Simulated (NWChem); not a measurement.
System: C2H5O2 cation; SMILES C(O)(C)=[OH+]

```xyz
9

C      0.0256    -1.4224     0.0030
C     -0.0073     0.0532     0.0086
O     -1.1427     0.6432    -0.1134
O      1.0367     0.8137     0.0993
H      0.8412    -1.8164     0.6399
H     -0.9534    -1.8287     0.3175
H      0.2104    -1.7593    -1.0435
H     -1.0662     1.6308    -0.1323
H      1.8844     0.3202     0.1937
```
Atoms are numbered in this order, from 1.

Computed with NWChem. The geometry was optimised at PBE-D3(BJ)/def2-SVP. Level: M05-2X/def2-SVP with SMD (1 M gas to 1 M solution), gas-phase geometry. Reactions with the solvent are ignored.

```tsv
solvent	dielectric constant	solvation free energy (kcal/mol)	cavity-dispersion-structure term (kcal/mol)
water	78.4	-71.1	4.2
ethyl acetate	5.99	-55.3	-1.5
toluene	2.37	-38.9	-1.6
dimethyl sulfoxide	46.8	-64.1	-0.9
ethylene glycol	40.2	…	…
diethyl ether	4.24	-51.2	-1.9
chlorobenzene	5.70	-54.5	-1.3
```

Question: Complete the blanks.

Answer: 
- ethylene glycol, solvation free energy (kcal/mol): -69.5
- ethylene glycol, cavity-dispersion-structure term (kcal/mol): 4.8
